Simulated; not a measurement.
**An O vacancy in rocksalt MgO, 63 atoms, charge 0**

How high is the barrier for this jump? The start is relaxed, a band joins it to the far end, and PBEsol and HSE06 are the levels used.

Program: an electronic-structure code, PAW, plane waves. These are calculated values, not measurements.

**1. The starting cell**

63 atoms (31 O, 32 Mg); a = 8.429 Å, b = 8.429 Å, c = 8.429 Å, α = 90.00°, β = 90.00°, γ = 90.00°. All atoms were shaken off their sites by about 0.02 Å along each axis. Defect site 1: (0.250, 0.500, 0.500).

The runs, in order: (2) PBEsol relaxation at the single k point (¼, ¼, ¼), on 1 × NVIDIA GB300 Max-Q with 8 threads of Arm Neoverse-V2; (3) HSE06 single point at the single k point (¼, ¼, ¼), on 1 × NVIDIA GB300 Max-Q with 8 threads of Arm Neoverse-V2; (4) PBEsol band at the single k point (¼, ¼, ¼), on 1 × NVIDIA GB300 Max-Q with 8 threads of Arm Neoverse-V2; (5) HSE06 single point at the single k point (¼, ¼, ¼), on 1 × NVIDIA GB300 Max-Q with 8 threads of Arm Neoverse-V2.

**2. Relaxing the atoms with PBEsol**

in.yaml reads:

```yaml
crystal:
  lattice:
    - [8.428808, 0.000000, 0.000000]
    - [0.000000, 8.428808, 0.000000]
    - [0.000000, 0.000000, 8.428808]
  atoms:
    - { symbol: O, position: [0.249800, 0.000005, 0.998987] }
    - { symbol: O, position: [0.250268, 0.001184, 0.499273] }
    - { symbol: O, position: [0.251367, 0.501552, 0.999526] }
    - { symbol: O, position: [0.755078, 0.004163, 0.001103] }
    - { symbol: O, position: [0.751095, 0.003693, 0.499845] }
    - { symbol: O, position: [0.752324, 0.500091, 0.000178] }
    - { symbol: O, position: [0.750958, 0.502587, 0.501319] }
    - { symbol: O, position: [0.997945, 0.250574, 0.997186] }
    - { symbol: O, position: [0.002457, 0.249785, 0.500473] }
    - { symbol: O, position: [0.002381, 0.752275, 0.999387] }
    - { symbol: O, position: [0.999125, 0.748489, 0.501385] }
    - { symbol: O, position: [0.500791, 0.251073, 0.000075] }
    - { symbol: O, position: [0.501732, 0.252119, 0.498130] }
    - { symbol: O, position: [0.501061, 0.753834, 0.995669] }
    - { symbol: O, position: [0.502519, 0.747954, 0.498816] }
    - { symbol: O, position: [0.000319, 0.999792, 0.252068] }
    - { symbol: O, position: [0.999883, 0.002142, 0.750717] }
    - { symbol: O, position: [0.997554, 0.495351, 0.248761] }
    - { symbol: O, position: [0.998136, 0.497931, 0.746500] }
    - { symbol: O, position: [0.498396, 0.996760, 0.249033] }
    - { symbol: O, position: [0.502044, 0.000127, 0.751837] }
    - { symbol: O, position: [0.499222, 0.496906, 0.251558] }
    - { symbol: O, position: [0.501721, 0.495416, 0.743863] }
    - { symbol: O, position: [0.248099, 0.248059, 0.247873] }
    - { symbol: O, position: [0.249628, 0.251301, 0.744841] }
    - { symbol: O, position: [0.250146, 0.753001, 0.249133] }
    - { symbol: O, position: [0.250880, 0.750875, 0.749545] }
    - { symbol: O, position: [0.752172, 0.248256, 0.248625] }
    - { symbol: O, position: [0.750507, 0.252970, 0.751008] }
    - { symbol: O, position: [0.748094, 0.748516, 0.249048] }
    - { symbol: O, position: [0.750219, 0.750767, 0.751594] }
    - { symbol: Mg, position: [0.000210, 0.001668, 0.002645] }
    - { symbol: Mg, position: [0.998789, 0.001819, 0.505980] }
    - { symbol: Mg, position: [0.004170, 0.502463, 0.999419] }
    - { symbol: Mg, position: [0.000107, 0.502358, 0.499056] }
    - { symbol: Mg, position: [0.499726, 0.997050, 0.000348] }
    - { symbol: Mg, position: [0.500508, 0.999330, 0.499741] }
    - { symbol: Mg, position: [0.499889, 0.498869, 0.997702] }
    - { symbol: Mg, position: [0.497976, 0.500179, 0.501076] }
    - { symbol: Mg, position: [0.250765, 0.248066, 0.997533] }
    - { symbol: Mg, position: [0.246525, 0.250169, 0.498178] }
    - { symbol: Mg, position: [0.251741, 0.750642, 0.998754] }
    - { symbol: Mg, position: [0.250155, 0.744726, 0.497792] }
    - { symbol: Mg, position: [0.750031, 0.248680, 0.004844] }
    - { symbol: Mg, position: [0.753251, 0.246958, 0.497025] }
    - { symbol: Mg, position: [0.754624, 0.751355, 0.002968] }
    - { symbol: Mg, position: [0.749848, 0.749585, 0.502242] }
    - { symbol: Mg, position: [0.247540, 0.003106, 0.248162] }
    - { symbol: Mg, position: [0.243755, 0.998998, 0.748426] }
    - { symbol: Mg, position: [0.250175, 0.501788, 0.248082] }
    - { symbol: Mg, position: [0.245009, 0.495181, 0.747116] }
    - { symbol: Mg, position: [0.750800, 0.999152, 0.246752] }
    - { symbol: Mg, position: [0.750140, 0.000314, 0.748633] }
    - { symbol: Mg, position: [0.749638, 0.501902, 0.252081] }
    - { symbol: Mg, position: [0.748818, 0.497710, 0.751324] }
    - { symbol: Mg, position: [0.999866, 0.249510, 0.253101] }
    - { symbol: Mg, position: [0.998212, 0.249531, 0.749624] }
    - { symbol: Mg, position: [0.001953, 0.749878, 0.249455] }
    - { symbol: Mg, position: [0.999061, 0.748705, 0.750220] }
    - { symbol: Mg, position: [0.499900, 0.250277, 0.248800] }
    - { symbol: Mg, position: [0.499532, 0.255893, 0.747764] }
    - { symbol: Mg, position: [0.499405, 0.751472, 0.249136] }
    - { symbol: Mg, position: [0.499790, 0.748805, 0.756627] }
  symmetry: { detect: false }
kpoints:
  mp_grid: { grid: [1, 1, 1], shift: [0.25, 0.25, 0.25] }
hamiltonian:
  xc: pbesol
scf:
  occupations: { method: fermi_dirac, width: 0.01 }
relax:
  f_tol: 0.03
  max_steps: 80
  escape_saddle: false
  adjacent_minimum: "off"
output:
  forces: true
  eigenvalues: true
  populations: true
```

Command:

```sh
dft run in.yaml --threads 8 --pin off --max-ram 118750MiB --runs-dir r --events-out ev --progress --plain --backend cuda --devices 0,
```

Output:

```text
Pseudopotentials: kind: paw
Functional definition: PBEsol
  exchange = pbesol_x
  correlation = pbesol_c
Crystal: 63 atoms, lattice volume = 598.823 Å³
Basis set: ecut = 420 eV, 11753 PW (Γ), exchange–correlation on 120×120×120 points (8 copies of the dense FFT grid, shifted against one another)
Bands: 316, of which v1, the nominal top of the filled ones, is band 253 counted from 1 (252 counted from 0)
Symmetry: 1 space group operations
k-points: 1
Non-local potential: O, projectors of the file, l = 0: 2, l = 1: 2, l = 2: 1
Non-local potential: Mg, projectors of the file, l = 0: 3, l = 1: 2, l = 2: 1
PAW form: soft (Blöchl's): semilocal exchange-correlation on the pseudo side does not see the compensation charge
PAW frozen core: O, regenerated for the run's functional, and the local potential with it (the file was generated under x = pbe(κ = 0.804, μ = 0.2195149727645171), c = pbe(β = 0.06672455060314922))
PAW frozen core: Mg, regenerated for the run's functional, and the local potential with it (the file was generated under x = pbe(κ = 0.804, μ = 0.2195149727645171), c = pbe(β = 0.06672455060314922))
PAW one-centre angular grid: O, 110 points (default); XC on 64 Gauss nodes
PAW one-centre angular grid: Mg, 110 points (default); XC on 64 Gauss nodes
Initial density: superposition of atomic densities (neutral atoms: chi_scale 0, normalization atom), corrected by the library's trained network
Initial wavefunctions: pseudopotential atomic-orbital guess
Functional: x = pbesol(κ = 0.804, μ = 0.12345679012345678), c = pbesol(β = 0.046)
SCF iter   1: F=—  HF=-78662.752616 eV  |F-HF|=—  |Δ(HF+E_count)|=         —  Δρ=1.49e-2  dr2=1.06e0  ethr=1.77e-3  ⟨swp⟩=6.0  Hψ=1348  notcnv=0  defer=13
preconditioner: auto → Resta (q_TF=auto, 2.653 Å⁻¹)  ε∞=3.4  [insulator: Δε(μ)=3.263 eV  Ē_g=15.450 eV  σ=0.010 eV  W_gap=1.00  n_scr=178 (ndim 8)  ℏωp=24.0 eV  f_vac=0.000  D(μ)=0.00/eV (n_scr^D=0)  ε∞_Penn≈3.4]
SCF iter   2: F=—  HF=-78662.469929 eV  |F-HF|=—  |Δ(HF+E_count)|=   2.83e-1  Δρ=4.78e-3  dr2=1.37e-1  ethr=2.10e-4  ⟨swp⟩=2.0  Hψ=403  notcnv=0  defer=59
SCF iter   3: F=—  HF=-78662.437955 eV  |F-HF|=—  |Δ(HF+E_count)|=   3.20e-2  Δρ=1.09e-3  dr2=3.80e-3  ethr=2.70e-5  ⟨swp⟩=2.0  Hψ=385  notcnv=0  defer=59
SCF iter   4: F=—  HF=-78662.430460 eV  |F-HF|=—  |Δ(HF+E_count)|=   7.50e-3  Δρ=2.69e-4  dr2=3.39e-4  ethr=7.51e-7  ⟨swp⟩=2.0  Hψ=330  notcnv=0  defer=59
iter 5 did not close the SCF: its close was put off for the readings that it lacked (scf_convergence_deferred on its scf_iter line)
SCF iter   5: F=-78662.430350 eV  HF=-78662.430361 eV  |F-HF|=1.10e-5  |Δ(HF+E_count)|=   9.81e-5  Δρ=6.64e-5  dr2=2.13e-5  ethr=6.70e-8  ⟨swp⟩=3.0  Hψ=455  notcnv=0  defer=59
SCF iter   6: F=-78662.430358 eV  HF=-78662.430361 eV  |F-HF|=2.90e-6  |Δ(HF+E_count)|=   7.64e-7  Δρ=2.78e-5  dr2=3.58e-6  ethr=4.22e-9  ⟨swp⟩=10.0  Hψ=1820  notcnv=0
SCF 1 converged in 6 iterations: F = -78662.430358 eV  dr2 = 3.58e-6
relax step   1: F+E_penalty+E_count = -78662.43035777 eV  Δ(F+E_penalty+E_count) = +0.000e0 eV  max|allowed force component| = 7.895e-1 eV/Å  Δτ_max = 0.0000 Å  (6 SCF iters, dr2 threshold 2.25e-5 eV, accepted)
[... 13 lines left out ...]
relax step   2: F+E_penalty+E_count = -78662.67655673 eV  Δ(F+E_penalty+E_count) = -2.462e-1 eV  max|allowed force component| = 5.032e-1 eV/Å  Δτ_max = 0.0348 Å  (6 SCF iters, dr2 threshold 3.90e-5 eV, accepted)
[... 9 lines left out ...]
relax step   3: F+E_penalty+E_count = -78662.81799205 eV  Δ(F+E_penalty+E_count) = -1.414e-1 eV  max|allowed force component| = 2.991e-2 eV/Å  Δτ_max = 0.0429 Å  (6 SCF iters, dr2 threshold 1.58e-5 eV, accepted)
[... 12 lines left out ...]
relax step   4: F+E_penalty+E_count = -78662.81799203 eV  Δ(F+E_penalty+E_count) = +1.844e-8 eV  max|allowed force component| = 2.990e-2 eV/Å  Δτ_max = 0.0000 Å  (6 SCF iters, accepted)
SCF converged after 6 iterations
Free energy (F): -78662.817992 eV
Harris-Foulkes:  -78662.817992 eV  (|F-HF|=5.38e-10)
Internal energy: -78662.817992 eV  (E = F + TS)
E sigma→0 (E₀):  -78662.817992 eV
Fermi energy:    11.929879 eV
--- Per-component energies (eV) ---
  E_band       = -9428.405309
  E_kinetic    = 7980.330474
  E_local      = -51608.391974  (includes V_loc(G=0)·N_el)
  E_nonlocal   = 4552.503411
  E_hartree    = 17880.231279
  E_xc         = -3250.120021
  E_vxc        = -4188.087450  (∫ρ·V_xc dr)
  E_paw        = -13706.433571  (= ΣΔE_a)
  E_vpaw       = -1925.297595  (= ΣTr[D̂ρ^β])
  E_aug_tail   = 0.077936  (compensation charges beyond the density's cutoff)
  E_ewald      = -40513.993045
  E_core_change = 2.977518  (= ΣΔE_core)
  E_smearing   = -0.000000  (= −TS)
  E_closure    = 0.000000  (closes the sum)
  Σ components = -78662.817992   (vs F -78662.817992, Δ=0.00e0)
--- Forces (eV/Å), atoms counted from 1 ---
  atom   1  O     -0.00266562    -0.00339499    -0.00133482
  atom   2  O     -0.00423015     0.00145527     0.00324325
  atom   3  O     -0.00062868    -0.00401834    -0.00043584
  atom   4  O     -0.00262364    -0.00446563     0.00416901
  atom   5  O     -0.00184505    -0.00154953     0.00158227
  atom   6  O     -0.00238519    -0.00006359     0.00371604
  atom   7  O      0.00034956     0.00119920     0.00195926
  atom   8  O     -0.00159592     0.00004760     0.00036605
  atom   9  O      0.01588325     0.02103189     0.00546296
  atom  10  O     -0.00195335    -0.00221017     0.00447752
  atom  11  O      0.02178932    -0.02990282     0.00529096
  atom  12  O     -0.00283465    -0.00109769     0.00220453
  atom  13  O     -0.02619347     0.02549688     0.00559713
  atom  14  O     -0.00216701     0.00354029     0.00275776
  atom  15  O     -0.02001869    -0.01603145     0.00136132
  atom  16  O     -0.00159119     0.00209957     0.00148188
  atom  17  O     -0.00342804    -0.00071688    -0.00381329
  atom  18  O      0.01821054     0.00370061     0.02650906
  atom  19  O      0.01955687    -0.00183492    -0.02079270
  atom  20  O     -0.00129249     0.00015146     0.00300179
  atom  21  O     -0.00470917    -0.00289466     0.00174111
  atom  22  O     -0.02063761    -0.00164028     0.02728434
  atom  23  O     -0.02445583    -0.00687098    -0.01442089
  atom  24  O     -0.00100448     0.01672896     0.02145966
  atom  25  O     -0.00323890     0.02078386    -0.02029820
  atom  26  O      0.00032699    -0.02202094     0.02585590
  atom  27  O     -0.00417088    -0.01826912    -0.01359280
  atom  28  O      0.00034130    -0.00053341     0.00291096
  atom  29  O     -0.00557595    -0.00203202     0.00075103
  atom  30  O      0.00000575     0.00126238     0.00075788
  atom  31  O     -0.00245229    -0.00402488     0.00294242
  atom  32  Mg     0.00149298     0.00184525     0.00184892
  atom  33  Mg     0.00309367     0.01236413     0.00008443
  atom  34  Mg    -0.00268945     0.00335051    -0.00299486
  atom  35  Mg    -0.01083726    -0.00248105    -0.00162976
  atom  36  Mg    -0.00093115    -0.00474353    -0.00139472
  atom  37  Mg     0.00774839    -0.00609611    -0.00312423
  atom  38  Mg     0.00329380    -0.00136376    -0.00799513
  atom  39  Mg     0.01376958     0.00159415    -0.00124952
  atom  40  Mg     0.00100631     0.00210604     0.00429534
  atom  41  Mg    -0.00000455    -0.01448670    -0.00429910
  atom  42  Mg     0.00555105     0.00427160    -0.00416539
  atom  43  Mg     0.00250018     0.01549847    -0.00098348
  atom  44  Mg     0.00448448     0.00276826    -0.00314245
  atom  45  Mg     0.00720826    -0.00537307    -0.00034963
  atom  46  Mg     0.00108083     0.00309783     0.00068691
  atom  47  Mg    -0.00037651     0.00135469    -0.00431746
  atom  48  Mg    -0.00058498     0.00726352    -0.00326833
  atom  49  Mg     0.00218597    -0.00653991     0.00166448
  atom  50  Mg    -0.00320479    -0.01081331    -0.01977725
  atom  51  Mg     0.00742539    -0.00054986     0.01030932
  atom  52  Mg     0.00398186     0.00571578    -0.00359081
  atom  53  Mg     0.00779044     0.00318533    -0.00703113
  atom  54  Mg     0.00549584    -0.00145806    -0.00652607
  atom  55  Mg    -0.00524151     0.00603150    -0.00172137
  atom  56  Mg    -0.00498470    -0.00762993    -0.00807241
  atom  57  Mg     0.00385135    -0.00108536     0.00147440
  atom  58  Mg    -0.00808550    -0.00025889    -0.01093827
  atom  59  Mg    -0.00069593     0.00659908     0.00137148
  atom  60  Mg     0.00462987    -0.00141867    -0.00877282
  atom  61  Mg     0.00595949     0.00354388     0.00249725
  atom  62  Mg     0.00372833    -0.00078789    -0.00192590
  atom  63  Mg     0.00660556     0.01057707     0.00080452
  max |Σ_I F_I| component: 3.75e-5 eV/Å
--- Band table (eV) ---
  k-point 0: bands = [... 241 lower levels ..., "7.2775", "7.3310", "7.3312", "7.3681", "7.3684", "7.3701", "7.4197", "7.4198", "7.4403", "7.7170", "7.7172", "10.3872", "13.4726", "14.3068", "14.3079", "14.7589", "15.2567", "15.4922", "15.4928", "15.6040", "15.9786", "15.9791", "16.3444", "16.3445", ... 51 higher levels ...]
--- Relaxed structure (4 steps of the walk, 4 accepted, 0 SCFs on fresh bases) ---
  F+E_penalty+E_count = -78662.81799203 eV   max|allowed force component| = 2.990e-2 eV/Å
  atoms:
    - { symbol: O, position: [0.2501769648313647, 9.990423057334423e-5, 0.9996471080766136] }
    - { symbol: O, position: [0.2501700944418457, 4.0006551440128826e-5, 0.4996118777961623] }
[... 19 atoms left out ...]
    - { symbol: O, position: [0.5009782509004904, 0.5001056698886744, 0.24874224103789472] }
    - { symbol: O, position: [0.5010293002338212, 0.5000984468650838, 0.7504334366649539] }
[... 1 atom left out ...]
    - { symbol: O, position: [0.25015682467142536, 0.24922648029558933, 0.7504805056676924] }
[... 9 atoms left out ...]
    - { symbol: Mg, position: [-0.0015434517696463013, 0.5000593040744535, 0.49962070483067966] }
[... 3 atoms left out ...]
    - { symbol: Mg, position: [0.5017407829284211, 0.5000727342314487, 0.4997016517190082] }
[... 1 atom left out ...]
    - { symbol: Mg, position: [0.2500684591695143, 0.24846127803769127, 0.49965479964313514] }
[... 1 atom left out ...]
    - { symbol: Mg, position: [0.2501447070430659, 0.7516516861463586, 0.4997046579784919] }
[... 6 atoms left out ...]
    - { symbol: Mg, position: [0.2501544656297238, 0.5001858069910441, 0.24813246787138601] }
    - { symbol: Mg, position: [0.2500575752785484, 0.5000829995106723, 0.7513222606952464] }
[... 12 atoms left out; the next input holds them all, rounded ...]
--- Löwdin populations: 63 sites ---
  site symbol       q [e]
     0      O      7.3754
     1      O      7.3866
     2      O      7.3866
     3      O      7.3756
     4      O      7.3754
     5      O      7.3754
     6      O      7.3866
     7      O      7.3753
     8      O      7.3831
     9      O      7.3753
    10      O      7.3803
    11      O      7.3753
    12      O      7.3803
    13      O      7.3753
    14      O      7.3831
    15      O      7.3753
    16      O      7.3753
    17      O      7.3831
    18      O      7.3802
    19      O      7.3753
    20      O      7.3754
    21      O      7.3803
    22      O      7.3831
    23      O      7.3831
    24      O      7.3802
    25      O      7.3803
    26      O      7.3831
    27      O      7.3753
    28      O      7.3753
    29      O      7.3753
    30      O      7.3754
    31     Mg      8.4749
    32     Mg      8.4734
    33     Mg      8.4734
    34     Mg      8.6188
    35     Mg      8.4749
    36     Mg      8.4734
    37     Mg      8.4734
    38     Mg      8.6187
    39     Mg      8.4734
    40     Mg      8.6187
    41     Mg      8.4734
    42     Mg      8.6189
    43     Mg      8.4749
    44     Mg      8.4734
    45     Mg      8.4749
    46     Mg      8.4734
    47     Mg      8.4734
    48     Mg      8.4734
    49     Mg      8.6190
    50     Mg      8.6185
    51     Mg      8.4749
    52     Mg      8.4749
    53     Mg      8.4734
    54     Mg      8.4734
    55     Mg      8.4739
    56     Mg      8.4737
    57     Mg      8.4737
    58     Mg      8.4737
    59     Mg      8.4737
    60     Mg      8.4737
    61     Mg      8.4737
    62     Mg      8.4739
  spilling = 0.010320 (of n_electrons = 506.000000)
```

Run time: 3.8 s. Hardware: 1 × NVIDIA GB300 Max-Q with 8 threads of Arm Neoverse-V2, shared host; peak host memory 1.8 GiB.

Step by step:

| accepted step | energy change (eV) | largest force component (eV/Å) | SCF cycles |
| --- | --- | --- | --- |
| 1 | 0.000 | 0.789 | 6 |
| 2 | -0.246 | 0.503 | 6 |
| 3 | -0.388 | 0.030 | 6 |
| 4 | -0.388 | 0.030 | 6 |

Largest shifts, less the median shift:

| atom | shift (Å) | dx | dy | dz |
| --- | --- | --- | --- | --- |
| Mg51 | 0.069 | 0.043 | 0.042 | 0.034 |
| O23 | 0.067 | -0.006 | 0.040 | 0.054 |
| Mg63 | 0.061 | 0.003 | 0.010 | -0.060 |
| Mg43 | 0.061 | 0.000 | 0.059 | 0.014 |
| Mg33 | 0.057 | 0.007 | -0.015 | -0.055 |
| Mg49 | 0.056 | 0.054 | 0.009 | 0.012 |
| O4 | 0.055 | -0.042 | -0.034 | -0.014 |
| Mg61 | 0.052 | 0.005 | -0.049 | 0.014 |

Distances from the vacant site:

| atom | before (Å) | after (Å) | own shift (Å) |
| --- | --- | --- | --- |
| Mg51 | 2.084 | 2.118 | 0.069 |
| Mg41 | 2.106 | 2.120 | 0.035 |
| Mg35 | 2.106 | 2.120 | 0.024 |
| Mg43 | 2.063 | 2.121 | 0.061 |
| Mg39 | 2.090 | 2.122 | 0.034 |
| Mg50 | 2.123 | 2.123 | 0.014 |
| O19 | 2.971 | 2.987 | 0.039 |
| O25 | 2.942 | 2.988 | 0.051 |

Top filled level 10.387 eV, lowest empty level 13.473 eV: 3.09 eV apart at the single k point (¼, ¼, ¼).

[end of part 1 of 3]
